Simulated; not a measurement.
# Si3N2: a trial structure relaxed, part 2 of 3

Where does Si3N2 go from the start given, anti-tetradymite type (R-3m, No. 166)?

DFT PBE, scalar-relativistic, plane waves, PAW. The steps go on from the part before.

## (3) Coarse relaxation

The input, input.yaml:

```yaml
crystal:
  lattice:
    - [1.5483729719, 0.8939535521, 7.1774941455]
    - [-1.5483729719, 0.8939535521, 7.1774941455]
    - [0.0, -1.7879071042, 7.1774941455]
  atoms:
    - { symbol: Si, position: [0.0, 0.0, 0.0] }
    - { symbol: Si, position: [0.2095, 0.2095, 0.2095] }
    - { symbol: Si, position: [0.7905, 0.7905, 0.7905] }
    - { symbol: "N", position: [0.4, 0.4, 0.4] }
    - { symbol: "N", position: [0.6, 0.6, 0.6] }
basis:
  ecutwfc: 420
kpoints:
  mp_grid: { grid: [6, 6, 6] }
hamiltonian:
  xc: pbe
scf:
  occupations: { method: gaussian, width: 0.1 }
  lower_state_search: "off"
output:
  forces: true
  stress: true
  eigenvalues: true
relax:
  adjacent_minimum: "off"
  f_tol: 0.04
  max_steps: 70
  cell: { stress_tol: 0.4 }
```

Run with:

```console
> dft run input.yaml --threads 1 --pin off --max-ram 2560MiB --backend cpu --events-out ev --progress --plain --runs-dir out
```

What it wrote:

```text
Warning: RAYON_NUM_THREADS=1 ignored (pool sized by the plan → 1); use --threads N
basis.fft_grid_basis auto: the FFT boxes are laid along the combinations [[1, 0, -1], [0, 1, -1], [0, 0, 1]] of the cell's own vectors, 3.097, 3.097 and 7.397 Å long. The dense box has 24×24×50 points. Along the cell's own vectors, as sized, it would have 50×50×50, 4.34 times as many. Of the 12 symmetry operations that the crystal satisfies within crystal.symmetry.tolerance (time reversal apart; of a slab, those that keep its plane) the dense box along the cell's own vectors carries 12, and the one as laid loses 8 of those. basis.fft_grid_basis: typed keeps the cell's own vectors: state it where this run's energies or levels are differenced outside the engine with another run's, or held beside a run that keeps those vectors.
Engine: dft, x86_64-unknown-linux-gnu
Pseudopotentials: kind: paw
Pseudopotential: Si, paw, valence charge 4, recommended cutoff 420 eV (normal), Si.paw
Pseudopotential: N, paw, valence charge 5, recommended cutoff 420 eV (normal), N.paw
Functional definition: PBE
  parameter kappa = 0.804
  parameter beta = 0.06672455060314922
  exchange = pbe_x(kappa = kappa, mu = beta*pi^2/3)
  correlation = pbe_c(beta = beta)
Crystal: 5 atoms, lattice volume = 59.609 Å³
Basis set: ecut = 420 eV, 1175 PW (Γ), FFT grids on a1−a3, a2−a3, a3, exchange–correlation on 48×48×100 points (8 copies of the dense FFT grid, shifted against one another)
Bands: 16, of which v1, the nominal top of the filled ones, is band 11 counted from 1 (10 counted from 0)
Symmetry: 12 space group operations
Space group: R-3m (ITA 166), of the structure as read, at distance tolerance 3.9e-5 Å
k-points: 32 of 216
Non-local potential: Si, projectors of the file, l = 0: 2, l = 1: 2, l = 2: 2
Non-local potential: N, projectors of the file, l = 0: 2, l = 1: 2, l = 2: 1
PAW form: soft (Blöchl's): semilocal exchange-correlation on the pseudo side does not see the compensation charge
PAW one-centre angular grid: Si, 110 points (default); XC on 64 Gauss nodes
PAW one-centre angular grid: N, 110 points (default); XC on 64 Gauss nodes
Initial density: superposition of atomic densities (neutral atoms: chi_scale 0, normalization atom), corrected by the library's trained network
Initial wavefunctions: pseudopotential atomic-orbital guess
Functional: x = pbe(κ = 0.804, μ = 0.2195149727645171), c = pbe(β = 0.06672455060314922)
SCF iter   1: F=—  HF=-2672.682982 eV  |F-HF|=—  |Δ(HF+E_count)|=         —  Δρ=7.01e-3  dr2=1.08e-1  ethr=1.77e-3  ⟨swp⟩=5.2  Hψ=2830  notcnv=0
preconditioner: auto → none  [insulator: Δε(μ)=0.115 eV  Ē_g=10.045 eV  σ=0.100 eV  W_gap=0.56  n_scr=4 (ndim 8)  ℏωp=22.6 eV  f_vac=0.000  D(μ)=0.74/eV (n_scr^D=2)  ε∞_Penn≈6.0]
SCF iter   2: F=—  HF=-2672.672335 eV  |F-HF|=—  |Δ(HF+E_count)|=   1.06e-2  Δρ=2.47e-3  dr2=2.62e-2  ethr=4.92e-4  ⟨swp⟩=1.5  Hψ=809  notcnv=0  defer=6
SCF iter   3: F=—  HF=-2672.669093 eV  |F-HF|=—  |Δ(HF+E_count)|=   3.24e-3  Δρ=1.42e-3  dr2=7.38e-4  ethr=1.19e-4  ⟨swp⟩=2.1  Hψ=597  notcnv=0  defer=6
SCF iter   4: F=—  HF=-2672.669134 eV  |F-HF|=—  |Δ(HF+E_count)|=   4.06e-5  Δρ=1.64e-4  dr2=2.37e-5  ethr=3.35e-6  ⟨swp⟩=2.3  Hψ=710  notcnv=0  defer=6
SCF iter   5: F=—  HF=-2672.669145 eV  |F-HF|=—  |Δ(HF+E_count)|=   1.09e-5  Δρ=4.34e-5  dr2=7.57e-7  ethr=1.08e-7  ⟨swp⟩=2.0  Hψ=701  notcnv=0  defer=1
SCF iter   6: F=-2672.669145 eV  HF=-2672.669145 eV  |F-HF|=3.68e-8  |Δ(HF+E_count)|=   3.68e-7  Δρ=6.55e-6  dr2=5.23e-8  ethr=4.55e-10  ⟨swp⟩=7.4  Hψ=2561  notcnv=0
SCF 1 converged in 6 iterations: F = -2672.669145 eV  dr2 = 5.23e-8
relax step   1: F+E_penalty+E_count = -2672.66914517 eV  Δ(F+E_penalty+E_count) = +0.000e0 eV  max|allowed force component| = 1.282e0 eV/Å  Δτ_max = 0.0000 Å  P = -14.024 GPa  Ω = 59.609 Å³  (6 SCF iters, dr2 threshold 1.00e-7 eV, accepted)
Crystal: 5 atoms, lattice volume = 55.614 Å³
Basis set: ecut = 420 eV, 1067 PW (Γ), FFT grids on a1−a3, a2−a3, a3, exchange–correlation on 48×48×100 points (8 copies of the dense FFT grid, shifted against one another)
Initial density: handed on by an earlier stage of this run
Initial wavefunctions: those handed on with the density
iter 1 solved again at ethr=3.22e-4 eV; its pass at ethr=3.10e-3 eV (dr2=7.09e-2 eV) is discarded
SCF iter   1: F=—  HF=-2673.075177 eV  |F-HF|=—  |Δ(HF+E_count)|=         —  Δρ=9.71e-3  dr2=7.37e-2  ethr=3.22e-4  ⟨swp⟩=1.0  Hψ=3418  notcnv=0
preconditioner: auto → none  [insulator: Δε(μ)=0.242 eV  Ē_g=10.587 eV  σ=0.100 eV  W_gap=0.70  n_scr=4 (ndim 8)  ℏωp=23.4 eV  f_vac=0.000  D(μ)=1.10/eV (n_scr^D=4)  ε∞_Penn≈5.9]
SCF iter   2: F=—  HF=-2673.058081 eV  |F-HF|=—  |Δ(HF+E_count)|=   1.71e-2  Δρ=3.44e-3  dr2=1.36e-2  ethr=3.22e-4  ⟨swp⟩=2.4  Hψ=936  notcnv=0
SCF iter   3: F=—  HF=-2673.056493 eV  |F-HF|=—  |Δ(HF+E_count)|=   1.59e-3  Δρ=1.50e-3  dr2=1.60e-3  ethr=6.19e-5  ⟨swp⟩=2.4  Hψ=652  notcnv=0
SCF iter   4: F=—  HF=-2673.056370 eV  |F-HF|=—  |Δ(HF+E_count)|=   1.22e-4  Δρ=6.60e-4  dr2=1.92e-4  ethr=7.28e-6  ⟨swp⟩=1.1  Hψ=530  notcnv=0
SCF iter   5: F=—  HF=-2673.056348 eV  |F-HF|=—  |Δ(HF+E_count)|=   2.18e-5  Δρ=1.10e-4  dr2=5.76e-6  ethr=8.71e-7  ⟨swp⟩=2.0  Hψ=730  notcnv=0
SCF iter   6: F=-2673.056349 eV  HF=-2673.056349 eV  |F-HF|=2.04e-8  |Δ(HF+E_count)|=   2.10e-7  Δρ=1.25e-5  dr2=4.39e-8  ethr=2.27e-9  ⟨swp⟩=3.6  Hψ=2230  notcnv=0
the search or the solves at the SCF's close seem to have found levels that the self-consistency loop had missed (the run counts 1). By its estimate they hold under 1e-12 electrons; where the run keeps them, the occupations were computed again with them
SCF 2 converged in 6 iterations: F = -2673.056349 eV  dr2 = 4.39e-8
relax step   2: F+E_penalty+E_count = -2673.05634862 eV  Δ(F+E_penalty+E_count) = -3.872e-1 eV  max|allowed force component| = 1.346e0 eV/Å  Δτ_max = 0.0514 Å  P = -5.168 GPa  Ω = 55.614 Å³  energy of the carried Pulay correction = +7.686e-3 eV  (6 SCF iters, dr2 threshold 5.00e-7 eV, accepted)
Crystal: 5 atoms, lattice volume = 50.085 Å³
Basis set: ecut = 420 eV, 983 PW (Γ), FFT grids on a1−a3, a2−a3, a3, exchange–correlation on 48×48×100 points (8 copies of the dense FFT grid, shifted against one another)
iter 1 solved again at ethr=1.48e-3 eV; its pass at ethr=3.10e-3 eV (dr2=3.26e-1 eV) is discarded
SCF iter   1: F=—  HF=-2673.611794 eV  |F-HF|=—  |Δ(HF+E_count)|=         —  Δρ=2.76e-2  dr2=3.30e-1  ethr=1.48e-3  ⟨swp⟩=1.0  Hψ=3565  notcnv=0
preconditioner: auto → none  [insulator: Δε(μ)=0.207 eV  Ē_g=11.477 eV  σ=0.100 eV  W_gap=0.62  n_scr=4 (ndim 8)  ℏωp=24.6 eV  f_vac=0.000  D(μ)=0.77/eV (n_scr^D=2)  ε∞_Penn≈5.6]
SCF iter   2: F=—  HF=-2673.536131 eV  |F-HF|=—  |Δ(HF+E_count)|=   7.57e-2  Δρ=8.69e-3  dr2=2.52e-2  ethr=1.48e-3  ⟨swp⟩=2.4  Hψ=918  notcnv=0
SCF iter   3: F=—  HF=-2673.533842 eV  |F-HF|=—  |Δ(HF+E_count)|=   2.29e-3  Δρ=2.55e-3  dr2=2.75e-3  ethr=1.15e-4  ⟨swp⟩=2.2  Hψ=809  notcnv=0
SCF iter   4: F=—  HF=-2673.534001 eV  |F-HF|=—  |Δ(HF+E_count)|=   1.59e-4  Δρ=8.62e-4  dr2=1.68e-3  ethr=1.25e-5  ⟨swp⟩=2.1  Hψ=698  notcnv=0
SCF iter   5: F=—  HF=-2673.533774 eV  |F-HF|=—  |Δ(HF+E_count)|=   2.27e-4  Δρ=1.17e-4  dr2=4.07e-6  ethr=7.63e-6  ⟨swp⟩=2.1  Hψ=614  notcnv=0
SCF iter   6: F=—  HF=-2673.533760 eV  |F-HF|=—  |Δ(HF+E_count)|=   1.44e-5  Δρ=1.38e-5  dr2=5.38e-8  ethr=2.27e-9  ⟨swp⟩=6.8  Hψ=2714  notcnv=0
SCF iter   7: F=-2673.533760 eV  HF=-2673.533760 eV  |F-HF|=1.08e-10  |Δ(HF+E_count)|=   1.85e-8  Δρ=2.57e-6  dr2=1.64e-9  ethr=2.44e-10  ⟨swp⟩=1.2  Hψ=1520  notcnv=0
SCF 3 converged in 7 iterations: F = -2673.533760 eV  dr2 = 1.64e-9
relax step   3: F+E_penalty+E_count = -2673.53375991 eV  Δ(F+E_penalty+E_count) = -4.774e-1 eV  max|allowed force component| = 1.394e0 eV/Å  Δτ_max = 0.1928 Å  P = +13.779 GPa  Ω = 50.085 Å³  energy of the carried Pulay correction = +1.925e-2 eV  (7 SCF iters, dr2 threshold 5.00e-7 eV, accepted)
[... from here on, the SCF cycles and remarks between the steps are left out ...]
relax step   4: F+E_penalty+E_count = -2674.20565251 eV  Δ(F+E_penalty+E_count) = -6.719e-1 eV  max|allowed force component| = 3.020e0 eV/Å  Δτ_max = 0.1946 Å  P = +25.154 GPa  Ω = 48.495 Å³  energy of the carried Pulay correction = +2.280e-2 eV  (7 SCF iters, dr2 threshold 5.00e-7 eV, accepted)
relax step   5: F+E_penalty+E_count = -2674.91977337 eV  Δ(F+E_penalty+E_count) = -7.141e-1 eV  max|allowed force component| = 2.392e0 eV/Å  Δτ_max = 0.0542 Å  P = +18.567 GPa  Ω = 50.243 Å³  energy of the carried Pulay correction = +1.890e-2 eV  (6 SCF iters, dr2 threshold 5.00e-7 eV, accepted)
relax step   6: F+E_penalty+E_count = -2675.49060817 eV  Δ(F+E_penalty+E_count) = -5.708e-1 eV  max|allowed force component| = 9.635e-1 eV/Å  Δτ_max = 0.0391 Å  P = +10.155 GPa  Ω = 53.028 Å³  energy of the carried Pulay correction = +1.295e-2 eV  (6 SCF iters, dr2 threshold 5.00e-7 eV, accepted)
relax step   7: F+E_penalty+E_count = -2675.72231887 eV  Δ(F+E_penalty+E_count) = -2.317e-1 eV  max|allowed force component| = 3.871e-1 eV/Å  Δτ_max = 0.0262 Å  P = +0.453 GPa  Ω = 56.819 Å³  energy of the carried Pulay correction = +5.312e-3 eV  (8 SCF iters, dr2 threshold 5.00e-7 eV, accepted)
relax step   8: F+E_penalty+E_count = -2675.41758429 eV  Δ(F+E_penalty+E_count) = +3.047e-1 eV  max|allowed force component| = 1.809e0 eV/Å  Δτ_max = 0.1430 Å  P = +16.864 GPa  Ω = 56.757 Å³  energy of the carried Pulay correction = +5.433e-3 eV  (7 SCF iters, dr2 threshold 5.00e-7 eV, rejected (line search))
relax step   9: F+E_penalty+E_count = -2675.76540590 eV  Δ(F+E_penalty+E_count) = -4.309e-2 eV  max|allowed force component| = 4.558e-2 eV/Å  Δτ_max = 0.0385 Å  P = +0.455 GPa  Ω = 57.999 Å³  energy of the carried Pulay correction = +3.036e-3 eV  (9 SCF iters, accepted)
relax step  10: F+E_penalty+E_count = -2675.76983200 eV  Δ(F+E_penalty+E_count) = -4.426e-3 eV  max|allowed force component| = 3.868e-2 eV/Å  Δτ_max = 0.0164 Å  P = +0.261 GPa  Ω = 58.602 Å³  energy of the carried Pulay correction = +1.888e-3 eV  (6 SCF iters, dr2 threshold 5.00e-7 eV, accepted)
relax step  11: F+E_penalty+E_count = -2675.76987549 eV  Δ(F+E_penalty+E_count) = -4.349e-5 eV  max|allowed force component| = 3.989e-3 eV/Å  Δτ_max = 0.0010 Å  P = +0.069 GPa  Ω = 58.656 Å³  energy of the carried Pulay correction = +1.788e-3 eV  (6 SCF iters, dr2 threshold 5.00e-7 eV, accepted)
relax step  12: F+E_penalty+E_count = -2675.83329279 eV  Δ(F+E_penalty+E_count) = -6.342e-2 eV  max|allowed force component| = 1.701e-2 eV/Å  Δτ_max = 0.0000 Å  P = +1.075 GPa  Ω = 58.656 Å³  stress off target by 2.94e0 GPa  SCF on the basis re-selected at this cell (its energy is not comparable with the rows above)  (7 SCF iters)
relax step  13: F+E_penalty+E_count = -2675.84270147 eV  Δ(F+E_penalty+E_count) = -9.409e-3 eV  max|allowed force component| = 2.418e-2 eV/Å  Δτ_max = 0.0206 Å  P = +0.126 GPa  Ω = 59.835 Å³  energy of the carried Pulay correction = -2.473e-3 eV  (6 SCF iters, dr2 threshold 5.00e-7 eV, accepted)
relax step  14: F+E_penalty+E_count = -2675.84250471 eV  Δ(F+E_penalty+E_count) = +1.968e-4 eV  max|allowed force component| = 3.095e-2 eV/Å  Δτ_max = 0.0057 Å  P = +0.015 GPa  Ω = 60.031 Å³  energy of the carried Pulay correction = -2.887e-3 eV  (6 SCF iters, dr2 threshold 4.26e-7 eV, accepted)
iter 1 solved again at ethr=6.48e-7 eV; its pass at ethr=3.10e-3 eV (dr2=1.42e-4 eV) is discarded
SCF iter   1: F=—  HF=-2675.846214 eV  |F-HF|=—  |Δ(HF+E_count)|=         —  Δρ=1.52e-4  dr2=2.04e-6  ethr=6.48e-7  ⟨swp⟩=3.1  Hψ=4371  notcnv=0
preconditioner: auto → none  [insulator: Δε(μ)=0.127 eV  Ē_g=11.220 eV  σ=0.100 eV  W_gap=0.63  n_scr=6 (ndim 8)  ℏωp=22.5 eV  f_vac=0.000  D(μ)=2.38/eV (n_scr^D=18)  ε∞_Penn≈5.0]
SCF iter   2: F=—  HF=-2675.846190 eV  |F-HF|=—  |Δ(HF+E_count)|=   2.38e-5  Δρ=7.31e-5  dr2=4.93e-7  ethr=9.26e-9  ⟨swp⟩=2.3  Hψ=827  notcnv=0
SCF iter   3: F=—  HF=-2675.846192 eV  |F-HF|=—  |Δ(HF+E_count)|=   1.85e-6  Δρ=1.91e-5  dr2=7.61e-7  ethr=2.24e-9  ⟨swp⟩=2.8  Hψ=872  notcnv=0
SCF iter   4: F=—  HF=-2675.846192 eV  |F-HF|=—  |Δ(HF+E_count)|=   2.87e-8  Δρ=7.15e-6  dr2=1.62e-8  ethr=2.24e-9  ⟨swp⟩=2.2  Hψ=696  notcnv=0
iter 5 did not close the SCF: its close was put off for the readings that it lacked (scf_convergence_deferred on its scf_iter line)
SCF iter   5: F=-2675.846192 eV  HF=-2675.846192 eV  |F-HF|=5.28e-10  |Δ(HF+E_count)|=   1.71e-8  Δρ=1.20e-6  dr2=1.99e-10  ethr=7.38e-11  ⟨swp⟩=2.4  Hψ=833  notcnv=0
SCF iter   6: F=-2675.846192 eV  HF=-2675.846192 eV  |F-HF|=1.36e-12  |Δ(HF+E_count)|=  5.73e-10  Δρ=1.30e-7  dr2=6.27e-12  ethr=1.00e-12  ⟨swp⟩=1.4  Hψ=1509  notcnv=0
SCF 15 converged in 6 iterations: F = -2675.846192 eV  dr2 = 6.27e-12
relax step  15: F+E_penalty+E_count = -2675.84619214 eV  Δ(F+E_penalty+E_count) = -3.687e-3 eV  max|allowed force component| = 3.107e-2 eV/Å  Δτ_max = 0.0000 Å  P = +0.112 GPa  Ω = 60.031 Å³  stress off target by 1.18e-1 GPa  SCF on the basis re-selected at this cell (its energy is not comparable with the rows above)  (6 SCF iters)
basis re-selected at this cell: Δ(F+E_penalty+E_count) = -3.687e-3 eV, ΔP = +0.097 GPa vs the last step (what re-selecting the basis moved, of the pressure what is left beyond the Pulay correction that the steps carried, after the strain that the cell walked since its last selection, with what the two solves' SCF thresholds leave and, on support functions, any second-order correction that the steps lacked; it is no measure of the basis error at this ecutwfc). This SCF's stress stands 1.18e-1 GPa from its target on what of the cell is left free (relax.cell.stress_tol is 4.00e-1 GPa) and its largest allowed force component is 3.11e-2 eV/Å (relax.f_tol is 4.00e-2 eV/Å): within both
SCF converged after 6 iterations
Free energy (F): -2675.846192 eV
Harris-Foulkes:  -2675.846192 eV  (|F-HF|=1.36e-12)
Internal energy: -2675.834281 eV  (E = F + TS)
E sigma→0 (E₀):  -2675.840237 eV
Entropy (-TS):   -0.011911 eV (-2.382 meV/atom)
Fermi energy:    9.729024 eV
--- Per-component energies (eV) ---
  E_band       = 46.367957
  E_kinetic    = 391.921998
  E_local      = -665.021343  (includes V_loc(G=0)·N_el)
  E_nonlocal   = 166.128300
  E_hartree    = 247.600814
  E_xc         = -288.685371
  E_vxc        = -296.996831  (∫ρ·V_xc dr)
  E_paw        = -1791.909410  (= ΣΔE_a)
  E_vpaw       = -44.866019  (= ΣTr[D̂ρ^β])
  E_aug_tail   = 0.000211  (compensation charges beyond the density's cutoff)
  E_ewald      = -735.869480
  E_smearing   = -0.011911  (= −TS)
  E_closure    = -0.000000  (closes the sum)
  Σ components = -2675.846192   (vs F -2675.846192, Δ=0.00e0)
--- Forces (eV/Å), atoms counted from 1 ---
  atom   1  Si    -0.00000000     0.00000000     0.00000000
  atom   2  Si    -0.00000000    -0.00000000     0.03106568
  atom   3  Si     0.00000000     0.00000000    -0.03106568
  atom   4  N     -0.00000000    -0.00000000     0.00587052
  atom   5  N      0.00000000     0.00000000    -0.00587052
  max |Σ_I F_I| component: 9.25e-18 eV/Å
--- Stress (GPa, compression-positive) ---
        0.108698      -0.000000      -0.000000
       -0.000000       0.108698       0.000000
       -0.000000      -0.000000       0.118384
  P = ⅓ Tr σ = 0.1119 GPa (1.119 kbar)
--- Band table (eV; the first three rows and the last of 32) ---
  k-point 0: bands = ["-9.4614", "-8.9350", "-1.6041", "0.5272", "3.0567", "6.3763", "6.3763", "6.4673", "6.4673", "8.0572", "9.4135", "14.0812", "15.2346", "16.7502", "16.7502", "17.9745"]
  k-point 1: bands = ["-8.9737", "-8.4832", "-0.9521", "0.9549", "3.5793", "4.4952", "4.5352", "5.9124", "6.0391", "8.3592", "10.0484", "13.8681", "14.3484", "14.9714", "16.5996", "16.8422"]
  k-point 2: bands = ["-7.6939", "-7.3198", "0.4182", "1.0538", "1.4683", "3.2779", "5.0489", "5.1453", "5.3181", "7.8423", "9.5155", "10.3153", "11.3602", "14.0829", "14.7697", "15.4617"]
  k-point 31: bands = ["-9.4500", "-8.9512", "-1.1930", "-0.3637", "4.5912", "5.9078", "6.3755", "6.3755", "6.4680", "6.4680", "11.0473", "13.3565", "15.3791", "16.7276", "16.7276", "17.9714"]
--- Relaxed structure (13 steps of the walk, 12 accepted, 2 SCFs on fresh bases) ---
  F+E_penalty+E_count = -2675.84619214 eV   max|allowed force component| = 3.107e-2 eV/Å   (the final SCF, on the basis selected at the relaxed cell)
  cell:  # Å, volume = 60.0314 Å³
    - [1.4137175266434223, 0.8162101945656711, 8.670874330545702]
    - [-1.4137175266434223, 0.8162101945656711, 8.670874330545702]
    - [2.751426775725974e-33, -1.6324203891313442, 8.670874330545702]
  atoms:
    - { symbol: Si, position: [6.445047777812197e-20, 6.445047777812271e-20, 6.445047777812218e-20] }
    - { symbol: Si, position: [0.20922421501500021, 0.20922421501500021, 0.20922421501500024] }
    - { symbol: Si, position: [0.7907757849849997, 0.7907757849849997, 0.7907757849849998] }
    - { symbol: N, position: [0.4296476598364418, 0.4296476598364418, 0.429647659836442] }
    - { symbol: N, position: [0.5703523401635581, 0.5703523401635581, 0.5703523401635581] }
```

Run time: 32 s. Hardware: 1 thread of Intel Xeon Platinum 8375C at 2.90GHz (Ice Lake), shared host; peak memory 0.4 GiB.

Relaxation path:

```
step  energy from step 1 (eV/cell)  largest force component (eV/Å)  pressure (GPa)  volume (Å³)
   1                        0.0000                          1.2822          -14.02        59.61
   2                       -0.3872                          1.3460           -5.17        55.61
   3                       -0.8646                          1.3940           13.78        50.09
   4                       -1.5365                          3.0200           25.15        48.49
   5                       -2.2506                          2.3919           18.57        50.24
   6                       -2.8215                          0.9635           10.16        53.03
   7                       -3.0532                          0.3871            0.45        56.82
   8                       -2.7484                          1.8090           16.86        56.76
   9                       -3.0963                          0.0456            0.45        58.00
  10                       -3.1007                          0.0387            0.26        58.60
  11                       -3.1007                          0.0040            0.07        58.66
  12                       -3.1641                          0.0170            1.08        58.66
  13                       -3.1736                          0.0242            0.13        59.84
  14                       -3.1734                          0.0310            0.01        60.03
  15                       -3.1770                          0.0311            0.11        60.03
```

Step 1 is the start. Steps 12, 15 each repeat the geometry before them on a plane-wave basis chosen anew, so the energy can jump there without any move. Step 8 was tried and not accepted.

Lengths and angles in the start's conventional setting:

|  | before | after | change |
| --- | --- | --- | --- |
| a (Å) | 3.097 | 2.827 | -8.7 % |
| b (Å) | 3.097 | 2.827 | -8.7 % |
| c (Å) | 21.532 | 26.013 | +20.8 % |
| volume (Å³/atom) | 11.92 | 12.01 | +0.7 % |
| shortest distance (Å) | 2.171 | 1.785 | -17.8 % |
| space group (0.01 Å) | R-3m | R-3m | same |

The run keeps the 12 symmetry operations of the start, so it could not have lowered the symmetry.

[end of part 2 of 3]
